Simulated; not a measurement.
**Sc3Ga: from a guess to a relaxed structure**

The task: take a trial cell of Sc3Ga to zero force and stress.

Program: an electronic-structure code. Level of theory: DFT PBE, scalar-relativistic, plane waves, PAW. These are calculated values, not measurements.

**1. The starting structure**

It takes space group R-3m (No. 166, trigonal). Conventional cell: a = 4.595 Å, b = 4.595 Å, c = 12.657 Å, α = 90.00°, β = 90.00°, γ = 120.00°. Around Sc (site symmetry 2/m) lie 4 Sc at 2.30 Å and 2 Ga at 2.49 Å. Around Ga (site symmetry -3m) lie 6 Sc at 2.49 Å.

As a file:

```cif
data_structure
_symmetry_space_group_name_H-M 'P 1'
_symmetry_Int_Tables_number 1
_cell_length_a 4.9836
_cell_length_b 4.9836
_cell_length_c 4.9836
_cell_angle_alpha 54.898
_cell_angle_beta 54.898
_cell_angle_gamma 54.898
_cell_volume 77.13
loop_
_atom_site_label
_atom_site_type_symbol
_atom_site_fract_x
_atom_site_fract_y
_atom_site_fract_z
_atom_site_occupancy
Sc1 Sc 0.00000 0.00000 0.50000 1
Sc2 Sc 0.50000 0.00000 0.00000 1
Sc3 Sc 0.00000 0.50000 0.00000 1
Ga1 Ga 0.00000 0.00000 0.00000 1
```

Recipe of the guess: random cell by space group and Wyckoff sites (R-3m, No. 166). Lengths come from tabulated atomic sizes and are only a guess.

**2. The guess as it stands, on a coarse mesh**

Input file input.yaml:

```yaml
crystal:
  lattice:
    - [2.29725348, 1.32631992, 4.2190333]
    - [-2.29725348, 1.32631992, 4.2190333]
    - [0.0, -2.65263983, 4.2190333]
  atoms:
    - { symbol: Sc, position: [0.0, 0.0, 0.5] }
    - { symbol: Sc, position: [0.5, 0.0, 0.0] }
    - { symbol: Sc, position: [0.0, 0.5, 0.0] }
    - { symbol: Ga, position: [0.0, 0.0, 0.0] }
basis:
  ecutwfc: 420
kpoints:
  mp_grid: { grid: [6, 6, 6] }
hamiltonian:
  xc: pbe
scf:
  occupations: { method: gaussian, width: 0.1 }
  lower_state_search: "off"
output:
  forces: true
  stress: true
  eigenvalues: true
```

The run is started by

```
$ dft run input.yaml --threads 1 --pin off --max-ram 2560MiB --backend cpu --events-out ev --progress --plain --runs-dir out
```

What it wrote, shortened:

```text
[...]
SCF converged after 8 iterations
Free energy (F): -10181.123416 eV
[...]
E sigma→0 (E₀):  -10181.108627 eV
Entropy (-TS):   -0.029577 eV (-7.394 meV/atom)
Fermi energy:    11.053497 eV
[...]
--- Forces (eV/Å), atoms counted from 1 ---
  atom   1  Sc    -0.00000000     0.00000000     0.00000000
  atom   2  Sc    -0.00000000    -0.00000000    -0.00000000
  atom   3  Sc     0.00000000     0.00000000     0.00000000
  atom   4  Ga     0.00000000    -0.00000000    -0.00000000
[...]
--- Stress (GPa, compression-positive) ---
       46.076536       0.000000       0.000000
        0.000000      46.076536      -0.000000
        0.000000      -0.000000      25.393121
  P = ⅓ Tr σ = 39.1821 GPa (391.821 kbar)
--- Band table (eV; the first three rows and the last of 32) ---
[...]
```

Run time: 1.6 s. Hardware: 1 thread of AMD EPYC 9R45 (Zen 5), shared host; peak memory 0.42 GiB.

The probe gives pressure 39.2 GPa, largest force 0.00 eV/Å, gap on this mesh none (metal). A cheap, loose relaxation comes first.

**3. Coarse relaxation**

input.yaml, as its differences from that of step 2:

```diff
@@ -23 +23,6 @@
   eigenvalues: true
+relax:
+  adjacent_minimum: "off"
+  f_tol: 0.04
+  max_steps: 70
+  cell: { stress_tol: 0.4 }
```

The run is started by

```
$ dft run input.yaml --threads 1 --pin off --max-ram 2560MiB --backend cpu --events-out ev --progress --plain --runs-dir out
```

What it wrote:

```text
Warning: RAYON_NUM_THREADS=1 ignored (pool sized by the plan → 1); use --threads N
Engine: dft, x86_64-unknown-linux-gnu
Pseudopotentials: kind: paw
Pseudopotential: Sc, paw, valence charge 11, recommended cutoff 420 eV (normal), Sc.paw
Pseudopotential: Ga, paw, valence charge 13, recommended cutoff 420 eV (normal), Ga.paw
Functional definition: PBE
  parameter kappa = 0.804
  parameter beta = 0.06672455060314922
  exchange = pbe_x(kappa = kappa, mu = beta*pi^2/3)
  correlation = pbe_c(beta = beta)
Crystal: 4 atoms, lattice volume = 77.130 Å³
Basis set: ecut = 420 eV, 1533 PW (Γ), exchange–correlation on 72×72×72 points (8 copies of the dense FFT grid, shifted against one another)
Bands: 28, of which v1, the nominal top of the filled ones, is band 23 counted from 1 (22 counted from 0)
Symmetry: 12 space group operations
Space group: R-3m (ITA 166), of the structure as read, at distance tolerance 4.3e-5 Å
k-points: 32 of 216
Non-local potential: Sc, projectors of the file, l = 0: 3, l = 1: 2, l = 2: 3, l = 3: 1
Non-local potential: Ga, projectors of the file, l = 0: 2, l = 1: 2, l = 2: 3, l = 3: 1
PAW form: soft (Blöchl's): semilocal exchange-correlation on the pseudo side does not see the compensation charge
PAW one-centre angular grid: Sc, 590 points (default); XC on 64 Gauss nodes
PAW one-centre angular grid: Ga, 590 points (default); XC on 64 Gauss nodes
Initial density: superposition of atomic densities (neutral atoms: chi_scale 0, normalization atom), corrected by the library's trained network
Initial wavefunctions: pseudopotential atomic-orbital guess
Functional: x = pbe(κ = 0.804, μ = 0.2195149727645171), c = pbe(β = 0.06672455060314922)
SCF iter   1: F=—  HF=-10181.132403 eV  |F-HF|=—  |Δ(HF+E_count)|=         —  Δρ=1.10e-2  dr2=5.52e-2  ethr=1.77e-3  ⟨swp⟩=4.6  Hψ=3728  notcnv=0
preconditioner: auto → Kerker (q_TF=auto, 2.503 Å⁻¹)  [metal: Δε(μ)=0.030 eV  Ē_g=8.872 eV  σ=0.100 eV  W_gap=0.17  n_scr=14 (ndim 8)  ℏωp=19.8 eV  f_vac=0.000  D(μ)=5.88/eV (n_scr^D=58)]
SCF iter   2: F=—  HF=-10181.125536 eV  |F-HF|=—  |Δ(HF+E_count)|=   6.87e-3  Δρ=6.08e-3  dr2=2.02e-2  ethr=1.20e-4  ⟨swp⟩=1.8  Hψ=1299  notcnv=0
SCF iter   3: F=—  HF=-10181.125084 eV  |F-HF|=—  |Δ(HF+E_count)|=   4.52e-4  Δρ=2.02e-3  dr2=3.22e-3  ethr=4.40e-5  ⟨swp⟩=2.0  Hψ=1076  notcnv=0
SCF iter   4: F=—  HF=-10181.123505 eV  |F-HF|=—  |Δ(HF+E_count)|=   1.58e-3  Δρ=9.40e-4  dr2=8.87e-4  ethr=7.00e-6  ⟨swp⟩=2.0  Hψ=1145  notcnv=0
SCF iter   5: F=—  HF=-10181.123417 eV  |F-HF|=—  |Δ(HF+E_count)|=   8.87e-5  Δρ=2.00e-4  dr2=5.29e-5  ethr=1.93e-6  ⟨swp⟩=2.4  Hψ=1303  notcnv=0
SCF iter   6: F=—  HF=-10181.123415 eV  |F-HF|=—  |Δ(HF+E_count)|=   1.56e-6  Δρ=4.82e-5  dr2=2.41e-6  ethr=1.15e-7  ⟨swp⟩=2.0  Hψ=1037  notcnv=0
SCF iter   7: F=—  HF=-10181.123416 eV  |F-HF|=—  |Δ(HF+E_count)|=   4.86e-7  Δρ=1.10e-5  dr2=1.47e-7  ethr=5.24e-9  ⟨swp⟩=2.0  Hψ=1244  notcnv=0
SCF iter   8: F=-10181.123416 eV  HF=-10181.123416 eV  |F-HF|=4.45e-9  |Δ(HF+E_count)|=   3.13e-8  Δρ=3.72e-6  dr2=2.05e-8  ethr=2.17e-10  ⟨swp⟩=4.7  Hψ=2972  notcnv=0
SCF 1 converged in 8 iterations: F = -10181.123416 eV  dr2 = 2.05e-8
relax step   1: F+E_penalty+E_count = -10181.12341568 eV  Δ(F+E_penalty+E_count) = +0.000e0 eV  max|allowed force component| = 7.745e-29 eV/Å  Δτ_max = 0.0000 Å  P = +39.182 GPa  Ω = 77.130 Å³  (8 SCF iters, dr2 threshold 1.00e-7 eV, accepted)
Crystal: 4 atoms, lattice volume = 87.338 Å³
Basis set: ecut = 420 eV, 1695 PW (Γ), exchange–correlation on 72×72×72 points (8 copies of the dense FFT grid, shifted against one another)
Initial density: handed on by an earlier stage of this run
Initial wavefunctions: those handed on with the density
SCF iter   1: F=—  HF=-10183.602778 eV  |F-HF|=—  |Δ(HF+E_count)|=         —  Δρ=2.68e-2  dr2=1.74e0  ethr=3.10e-3  ⟨swp⟩=8.3  Hψ=4106  notcnv=0
preconditioner: auto → Kerker (q_TF=auto, 2.452 Å⁻¹)  [metal: Δε(μ)=0.043 eV  Ē_g=9.263 eV  σ=0.100 eV  W_gap=0.23  n_scr=20 (ndim 8)  ℏωp=18.6 eV  f_vac=0.000  D(μ)=5.13/eV (n_scr^D=58)]
SCF iter   2: F=—  HF=-10183.375091 eV  |F-HF|=—  |Δ(HF+E_count)|=   2.28e-1  Δρ=1.35e-2  dr2=5.24e-1  ethr=3.10e-3  ⟨swp⟩=2.0  Hψ=1277  notcnv=0  defer=3
SCF iter   3: F=—  HF=-10183.282818 eV  |F-HF|=—  |Δ(HF+E_count)|=   9.23e-2  Δρ=5.06e-3  dr2=2.75e-2  ethr=1.14e-3  ⟨swp⟩=2.0  Hψ=1403  notcnv=0  defer=3
SCF iter   4: F=—  HF=-10183.269418 eV  |F-HF|=—  |Δ(HF+E_count)|=   1.34e-2  Δρ=2.35e-3  dr2=7.49e-3  ethr=5.99e-5  ⟨swp⟩=2.0  Hψ=1419  notcnv=0  defer=3
SCF iter   5: F=—  HF=-10183.268849 eV  |F-HF|=—  |Δ(HF+E_count)|=   5.69e-4  Δρ=8.83e-4  dr2=1.34e-3  ethr=1.63e-5  ⟨swp⟩=2.0  Hψ=1217  notcnv=0  defer=3
SCF iter   6: F=—  HF=-10183.268866 eV  |F-HF|=—  |Δ(HF+E_count)|=   1.68e-5  Δρ=2.61e-4  dr2=9.18e-5  ethr=2.91e-6  ⟨swp⟩=2.0  Hψ=1074  notcnv=0  defer=3
SCF iter   7: F=—  HF=-10183.268897 eV  |F-HF|=—  |Δ(HF+E_count)|=   3.13e-5  Δρ=5.15e-5  dr2=2.91e-6  ethr=2.00e-7  ⟨swp⟩=2.0  Hψ=1241  notcnv=0  defer=3
SCF iter   8: F=-10183.268899 eV  HF=-10183.268899 eV  |F-HF|=2.93e-8  |Δ(HF+E_count)|=   1.34e-6  Δρ=1.45e-5  dr2=2.51e-7  ethr=8.70e-10  ⟨swp⟩=7.5  Hψ=4494  notcnv=0
SCF 2 converged in 8 iterations: F = -10183.268899 eV  dr2 = 2.51e-7
relax step   2: F+E_penalty+E_count = -10183.26889856 eV  Δ(F+E_penalty+E_count) = -2.145e0 eV  max|allowed force component| = 1.057e-29 eV/Å  Δτ_max = 0.0000 Å  P = +25.412 GPa  Ω = 87.338 Å³  energy of the carried Pulay correction = -2.567e-3 eV  (8 SCF iters, dr2 threshold 4.00e-7 eV, accepted)
Crystal: 4 atoms, lattice volume = 97.162 Å³
Basis set: ecut = 420 eV, 1905 PW (Γ), exchange–correlation on 72×72×72 points (8 copies of the dense FFT grid, shifted against one another)
iter 1 solved again at ethr=2.27e-3 eV; its pass at ethr=3.10e-3 eV (dr2=1.04e0 eV) is discarded
SCF iter   1: F=—  HF=-10184.943881 eV  |F-HF|=—  |Δ(HF+E_count)|=         —  Δρ=1.93e-2  dr2=1.04e0  ethr=2.27e-3  ⟨swp⟩=1.0  Hψ=5563  notcnv=0
preconditioner: auto → Kerker (q_TF=auto, 2.409 Å⁻¹)  [metal: Δε(μ)=0.026 eV  Ē_g=8.943 eV  σ=0.100 eV  W_gap=0.15  n_scr=20 (ndim 8)  ℏωp=17.7 eV  f_vac=0.001  D(μ)=5.42/eV (n_scr^D=58)]
SCF iter   2: F=—  HF=-10184.796605 eV  |F-HF|=—  |Δ(HF+E_count)|=   1.47e-1  Δρ=9.84e-3  dr2=3.20e-1  ethr=2.27e-3  ⟨swp⟩=2.1  Hψ=1024  notcnv=0
SCF iter   3: F=—  HF=-10184.739677 eV  |F-HF|=—  |Δ(HF+E_count)|=   5.69e-2  Δρ=3.55e-3  dr2=1.07e-2  ethr=6.96e-4  ⟨swp⟩=2.0  Hψ=1561  notcnv=0
SCF iter   4: F=—  HF=-10184.734340 eV  |F-HF|=—  |Δ(HF+E_count)|=   5.34e-3  Δρ=1.74e-3  dr2=4.70e-3  ethr=2.33e-5  ⟨swp⟩=3.0  Hψ=1384  notcnv=0
SCF iter   5: F=—  HF=-10184.733838 eV  |F-HF|=—  |Δ(HF+E_count)|=   5.02e-4  Δρ=7.62e-4  dr2=1.45e-3  ethr=1.02e-5  ⟨swp⟩=2.0  Hψ=1096  notcnv=0
SCF iter   6: F=—  HF=-10184.733697 eV  |F-HF|=—  |Δ(HF+E_count)|=   1.41e-4  Δρ=2.01e-4  dr2=9.09e-5  ethr=3.15e-6  ⟨swp⟩=2.0  Hψ=1079  notcnv=0
SCF iter   7: F=—  HF=-10184.733712 eV  |F-HF|=—  |Δ(HF+E_count)|=   1.53e-5  Δρ=5.11e-5  dr2=3.92e-6  ethr=1.98e-7  ⟨swp⟩=2.0  Hψ=1423  notcnv=0
SCF iter   8: F=-10184.733713 eV  HF=-10184.733713 eV  |F-HF|=3.55e-7  |Δ(HF+E_count)|=   6.27e-7  Δρ=1.36e-5  dr2=3.61e-7  ethr=8.70e-10  ⟨swp⟩=4.8  Hψ=4849  notcnv=0
SCF 3 converged in 8 iterations: F = -10184.733713 eV  dr2 = 3.61e-7
relax step   3: F+E_penalty+E_count = -10184.73371259 eV  Δ(F+E_penalty+E_count) = -1.465e0 eV  max|allowed force component| = 3.892e-29 eV/Å  Δτ_max = 0.0000 Å  P = +16.541 GPa  Ω = 97.162 Å³  energy of the carried Pulay correction = -4.736e-3 eV  (8 SCF iters, dr2 threshold 4.00e-7 eV, accepted)
[... from here on, the SCF cycles and remarks between the steps are left out ...]
relax step   4: F+E_penalty+E_count = -10185.73867896 eV  Δ(F+E_penalty+E_count) = -1.005e0 eV  max|allowed force component| = 5.864e-29 eV/Å  Δτ_max = 0.0000 Å  P = +10.241 GPa  Ω = 106.896 Å³  energy of the carried Pulay correction = -6.648e-3 eV  (9 SCF iters, dr2 threshold 4.00e-7 eV, accepted)
relax step   5: F+E_penalty+E_count = -10186.37592696 eV  Δ(F+E_penalty+E_count) = -6.372e-1 eV  max|allowed force component| = 1.716e-29 eV/Å  Δτ_max = 0.0000 Å  P = +5.032 GPa  Ω = 116.141 Å³  energy of the carried Pulay correction = -8.273e-3 eV  (8 SCF iters, dr2 threshold 4.00e-7 eV, accepted)
relax step   6: F+E_penalty+E_count = -10186.66443551 eV  Δ(F+E_penalty+E_count) = -2.885e-1 eV  max|allowed force component| = 8.345e-29 eV/Å  Δτ_max = 0.0000 Å  P = +0.219 GPa  Ω = 123.867 Å³  energy of the carried Pulay correction = -9.489e-3 eV  (7 SCF iters, dr2 threshold 4.00e-7 eV, accepted)
relax step   7: F+E_penalty+E_count = -10186.70221688 eV  Δ(F+E_penalty+E_count) = -3.778e-2 eV  max|allowed force component| = 1.157e-29 eV/Å  Δτ_max = 0.0000 Å  P = -0.713 GPa  Ω = 124.300 Å³  energy of the carried Pulay correction = -9.517e-3 eV  (7 SCF iters, dr2 threshold 4.00e-7 eV, accepted)
relax step   8: F+E_penalty+E_count = -10186.71295315 eV  Δ(F+E_penalty+E_count) = -1.074e-2 eV  max|allowed force component| = 7.987e-29 eV/Å  Δτ_max = 0.0000 Å  P = +0.066 GPa  Ω = 122.318 Å³  energy of the carried Pulay correction = -9.179e-3 eV  (7 SCF iters, dr2 threshold 4.00e-7 eV, accepted)
relax step   9: F+E_penalty+E_count = -10187.11073648 eV  Δ(F+E_penalty+E_count) = -3.978e-1 eV  max|allowed force component| = 7.788e-29 eV/Å  Δτ_max = 0.0000 Å  P = +4.560 GPa  Ω = 122.318 Å³  stress off target by 6.45e0 GPa  SCF on the basis re-selected at this cell (its energy is not comparable with the rows above)  (9 SCF iters)
relax step  10: F+E_penalty+E_count = -10187.42412158 eV  Δ(F+E_penalty+E_count) = -3.134e-1 eV  max|allowed force component| = 7.258e-29 eV/Å  Δτ_max = 0.0000 Å  P = +2.840 GPa  Ω = 127.954 Å³  energy of the carried Pulay correction = -7.772e-4 eV  (8 SCF iters, dr2 threshold 4.00e-7 eV, accepted)
relax step  11: F+E_penalty+E_count = -10187.63973019 eV  Δ(F+E_penalty+E_count) = -2.156e-1 eV  max|allowed force component| = 8.413e-29 eV/Å  Δτ_max = 0.0000 Å  P = +1.331 GPa  Ω = 133.458 Å³  energy of the carried Pulay correction = -1.551e-3 eV  (8 SCF iters, dr2 threshold 4.00e-7 eV, accepted)
relax step  12: F+E_penalty+E_count = -10187.81110689 eV  Δ(F+E_penalty+E_count) = -1.714e-1 eV  max|allowed force component| = 2.314e-29 eV/Å  Δτ_max = 0.0000 Å  P = +0.728 GPa  Ω = 135.886 Å³  energy of the carried Pulay correction = -1.873e-3 eV  (8 SCF iters, dr2 threshold 4.00e-7 eV, accepted)
relax step  13: F+E_penalty+E_count = -10187.92280430 eV  Δ(F+E_penalty+E_count) = -1.117e-1 eV  max|allowed force component| = 1.578e-29 eV/Å  Δτ_max = 0.0000 Å  P = +0.575 GPa  Ω = 136.302 Å³  energy of the carried Pulay correction = -1.901e-3 eV  (7 SCF iters, dr2 threshold 4.00e-7 eV, accepted)
relax step  14: F+E_penalty+E_count = -10187.96169935 eV  Δ(F+E_penalty+E_count) = -3.890e-2 eV  max|allowed force component| = 6.311e-29 eV/Å  Δτ_max = 0.0000 Å  P = -0.229 GPa  Ω = 138.184 Å³  energy of the carried Pulay correction = -2.147e-3 eV  (7 SCF iters, dr2 threshold 4.00e-7 eV, accepted)
relax step  15: F+E_penalty+E_count = -10188.01570079 eV  Δ(F+E_penalty+E_count) = -5.400e-2 eV  max|allowed force component| = 9.361e-29 eV/Å  Δτ_max = 0.0000 Å  P = +0.446 GPa  Ω = 138.184 Å³  stress off target by 7.23e-1 GPa  SCF on the basis re-selected at this cell (its energy is not comparable with the rows above)  (8 SCF iters)
relax step  16: F+E_penalty+E_count = -10188.02898529 eV  Δ(F+E_penalty+E_count) = -1.328e-2 eV  max|allowed force component| = 2.314e-29 eV/Å  Δτ_max = 0.0000 Å  P = +0.217 GPa  Ω = 139.230 Å³  energy of the carried Pulay correction = -1.356e-4 eV  (6 SCF iters, dr2 threshold 4.00e-7 eV, accepted)
relax step  17: F+E_penalty+E_count = -10188.03772876 eV  Δ(F+E_penalty+E_count) = -8.743e-3 eV  max|allowed force component| = 1.867e-29 eV/Å  Δτ_max = 0.0000 Å  P = +0.069 GPa  Ω = 140.090 Å³  energy of the carried Pulay correction = -2.507e-4 eV  (8 SCF iters, accepted)
iter 1 solved again at ethr=1.81e-7 eV; its pass at ethr=3.10e-3 eV (dr2=8.33e-5 eV) is discarded
SCF iter   1: F=—  HF=-10188.036276 eV  |F-HF|=—  |Δ(HF+E_count)|=         —  Δρ=3.01e-4  dr2=4.33e-6  ethr=1.81e-7  ⟨swp⟩=4.2  Hψ=6025  notcnv=0
preconditioner: auto → LDOS  [metal: Δε(μ)=0.011 eV  Ē_g=8.182 eV  σ=0.100 eV  W_gap=0.06  n_scr=26 (ndim 8)  ℏωp=14.7 eV  f_vac=0.024  D(μ)=9.05/eV (n_scr^D=92)  β→1.0]
SCF iter   2: F=—  HF=-10188.037978 eV  |F-HF|=—  |Δ(HF+E_count)|=   1.70e-3  Δρ=1.64e-5  dr2=7.31e-7  ethr=9.42e-9  ⟨swp⟩=3.0  Hψ=1155  notcnv=0
SCF iter   3: F=—  HF=-10188.037978 eV  |F-HF|=—  |Δ(HF+E_count)|=   2.71e-7  Δρ=5.30e-6  dr2=8.07e-8  ethr=1.59e-9  ⟨swp⟩=2.0  Hψ=1057  notcnv=0
SCF iter   4: F=—  HF=-10188.037978 eV  |F-HF|=—  |Δ(HF+E_count)|=   1.41e-7  Δρ=3.19e-6  dr2=2.36e-8  ethr=1.75e-10  ⟨swp⟩=3.0  Hψ=1740  notcnv=0
SCF iter   5: F=—  HF=-10188.037978 eV  |F-HF|=—  |Δ(HF+E_count)|=   1.63e-9  Δρ=1.65e-6  dr2=2.45e-9  ethr=5.57e-12  ⟨swp⟩=3.0  Hψ=3166  notcnv=0
SCF iter   6: F=-10188.037978 eV  HF=-10188.037978 eV  |F-HF|=1.40e-10  |Δ(HF+E_count)|=   1.89e-9  Δρ=4.93e-7  dr2=2.62e-10  ethr=5.34e-12  ⟨swp⟩=4.0  Hψ=2580  notcnv=0
SCF 18 converged in 6 iterations: F = -10188.037978 eV  dr2 = 2.62e-10
relax step  18: F+E_penalty+E_count = -10188.03797799 eV  Δ(F+E_penalty+E_count) = -2.492e-4 eV  max|allowed force component| = 2.866e-29 eV/Å  Δτ_max = 0.0000 Å  P = +0.066 GPa  Ω = 140.090 Å³  stress off target by 1.20e-1 GPa  SCF on the basis re-selected at this cell (its energy is not comparable with the rows above)  (6 SCF iters)
basis re-selected at this cell: Δ(F+E_penalty+E_count) = -2.492e-4 eV, ΔP = -0.003 GPa vs the last step (what re-selecting the basis moved, of the pressure what is left beyond the Pulay correction that the steps carried, after the strain that the cell walked since its last selection, with what the two solves' SCF thresholds leave and, on support functions, any second-order correction that the steps lacked; it is no measure of the basis error at this ecutwfc). This SCF's stress stands 1.20e-1 GPa from its target on what of the cell is left free (relax.cell.stress_tol is 4.00e-1 GPa) and its largest allowed force component is 2.87e-29 eV/Å (relax.f_tol is 4.00e-2 eV/Å): within both
SCF converged after 6 iterations
Free energy (F): -10188.037978 eV
Harris-Foulkes:  -10188.037978 eV  (|F-HF|=1.40e-10)
Internal energy: -10187.992774 eV  (E = F + TS)
E sigma→0 (E₀):  -10188.015376 eV
Entropy (-TS):   -0.045204 eV (-11.301 meV/atom)
Fermi energy:    5.266010 eV
--- Per-component energies (eV) ---
  E_band       = -750.264114
  E_kinetic    = 893.442278
  E_local      = -6322.926717  (includes V_loc(G=0)·N_el)
  E_nonlocal   = 668.875171
  E_hartree    = 2599.654042
  E_xc         = -380.096215
  E_vxc        = -442.486128  (∫ρ·V_xc dr)
  E_paw        = -4847.818968  (= ΣΔE_a)
  E_vpaw       = -746.477320  (= ΣTr[D̂ρ^β])
  E_aug_tail   = -0.000072  (compensation charges beyond the density's cutoff)
  E_ewald      = -2799.122293
  E_smearing   = -0.045204  (= −TS)
  E_closure    = 0.000000  (closes the sum)
  Σ components = -10188.037978   (vs F -10188.037978, Δ=0.00e0)
--- Forces (eV/Å), atoms counted from 1 ---
  atom   1  Sc     0.00000000    -0.00000000     0.00000000
  atom   2  Sc    -0.00000000    -0.00000000    -0.00000000
  atom   3  Sc    -0.00000000    -0.00000000    -0.00000000
  atom   4  Ga     0.00000000     0.00000000    -0.00000000
  max |Σ_I F_I| component: 5.36e-29 eV/Å
--- Stress (GPa, compression-positive) ---
        0.120035       0.000000       0.000000
        0.000000       0.120035      -0.000000
        0.000000      -0.000000      -0.041540
  P = ⅓ Tr σ = 0.0662 GPa (0.662 kbar)
--- Band table (eV; the first three rows and the last of 32) ---
  k-point 0: bands = ["-45.0884", "-45.0743", "-45.0743", "-23.8104", "-23.8104", "-23.7750", "-23.7567", "-23.7345", "-23.7345", "-23.5829", "-23.5297", "-23.5297", "-9.0769", "-9.0769", "-8.9974", "-8.9972", "-8.9972", "-2.0791", "3.2342", "4.9359", "4.9688", "4.9900", "4.9900", "4.9930", "4.9930", "5.1215", "5.1215", "6.5270"]
  k-point 1: bands = ["-45.0876", "-45.0751", "-45.0743", "-23.8097", "-23.8078", "-23.7769", "-23.7541", "-23.7348", "-23.7346", "-23.5821", "-23.5360", "-23.5305", "-9.0769", "-9.0675", "-8.9972", "-8.9960", "-8.9960", "-1.9680", "3.2171", "4.2887", "4.6881", "4.7189", "5.0830", "5.1198", "5.2388", "5.2972", "5.3606", "6.5366"]
  k-point 2: bands = ["-45.0854", "-45.0772", "-45.0743", "-23.8084", "-23.8012", "-23.7821", "-23.7480", "-23.7357", "-23.7348", "-23.5783", "-23.5511", "-23.5321", "-9.0768", "-9.0488", "-8.9971", "-8.9934", "-8.9932", "-1.7108", "2.7628", "4.1288", "4.4637", "4.4721", "5.1728", "5.2790", "5.3480", "5.4382", "5.5479", "6.5200"]
  k-point 31: bands = ["-45.0831", "-45.0767", "-45.0767", "-23.8210", "-23.8210", "-23.7743", "-23.7607", "-23.7133", "-23.7133", "-23.6511", "-23.5189", "-23.5189", "-9.0186", "-9.0186", "-8.9872", "-8.9872", "-8.9853", "-0.3897", "2.2834", "2.6368", "2.6368", "4.8261", "5.5918", "5.8805", "5.8850", "5.8850", "6.0816", "6.0816"]
--- Relaxed structure (15 steps of the walk, 15 accepted, 3 SCFs on fresh bases) ---
  F+E_penalty+E_count = -10188.03797799 eV   max|allowed force component| = 2.866e-29 eV/Å   (the final SCF, on the basis selected at the relaxed cell)
  cell:  # Å, volume = 140.0903 Å³
    - [3.545640753862751, 2.047076644963127, 3.216828180020173]
    - [-3.545640753862751, 2.047076644963127, 3.216828180020173]
    - [6.28998705695268e-33, -4.094153286113974, 3.216828182446175]
  atoms:
    - { symbol: Sc, position: [2.7755575615628914e-17, 2.7755575615628914e-17, 0.5] }
    - { symbol: Sc, position: [0.5, 2.7755575615628914e-17, 0.0] }
    - { symbol: Sc, position: [2.7755575615628914e-17, 0.5, 0.0] }
    - { symbol: Ga, position: [6.570993691880443e-34, -1.2201857595233e-33, -3.134700516182341e-34] }
```

Run time: 39 s. Hardware: 1 thread of AMD EPYC 9R45 (Zen 5), shared host; peak memory 0.49 GiB.

Relaxation path:

| step | energy from step 1 (eV/cell) | largest force component (eV/Å) | pressure (GPa) | volume (Å³) |
| --- | --- | --- | --- | --- |
| 1 | 0.0000 | 0.0000 | 39.18 | 77.13 |
| 2 | -2.1455 | 0.0000 | 25.41 | 87.34 |
| 3 | -3.6103 | 0.0000 | 16.54 | 97.16 |
| 4 | -4.6153 | 0.0000 | 10.24 | 106.90 |
| 5 | -5.2525 | 0.0000 | 5.03 | 116.14 |
| 6 | -5.5410 | 0.0000 | 0.22 | 123.87 |
| 7 | -5.5788 | 0.0000 | -0.71 | 124.30 |
| 8 | -5.5895 | 0.0000 | 0.07 | 122.32 |
| 9 | -5.9873 | 0.0000 | 4.56 | 122.32 |
| 10 | -6.3007 | 0.0000 | 2.84 | 127.95 |
| 11 | -6.5163 | 0.0000 | 1.33 | 133.46 |
| 12 | -6.6877 | 0.0000 | 0.73 | 135.89 |
| 13 | -6.7994 | 0.0000 | 0.57 | 136.30 |
| 14 | -6.8383 | 0.0000 | -0.23 | 138.18 |
| 15 | -6.8923 | 0.0000 | 0.45 | 138.18 |
| 16 | -6.9056 | 0.0000 | 0.22 | 139.23 |
| 17 | -6.9143 | 0.0000 | 0.07 | 140.09 |
| 18 | -6.9146 | 0.0000 | 0.07 | 140.09 |

Step 1 is the start. Steps 9, 15, 18 each repeat the geometry before them on a plane-wave basis chosen anew, so the energy can jump there without any move.

Lengths and angles in the start's conventional setting:

|  | before | after | change |
| --- | --- | --- | --- |
| a (Å) | 4.595 | 7.091 | +54.3 % |
| b (Å) | 4.595 | 7.091 | +54.3 % |
| c (Å) | 12.657 | 9.650 | -23.8 % |
| volume (Å³/atom) | 19.28 | 35.02 | +81.6 % |
| shortest distance (Å) | 2.297 | 2.603 | +13.3 % |
| space group (0.01 Å) | R-3m | R-3m | same |

The run keeps the 12 symmetry operations of the start, so it could not have lowered the symmetry.

(Part 1 of 3 ends here.)
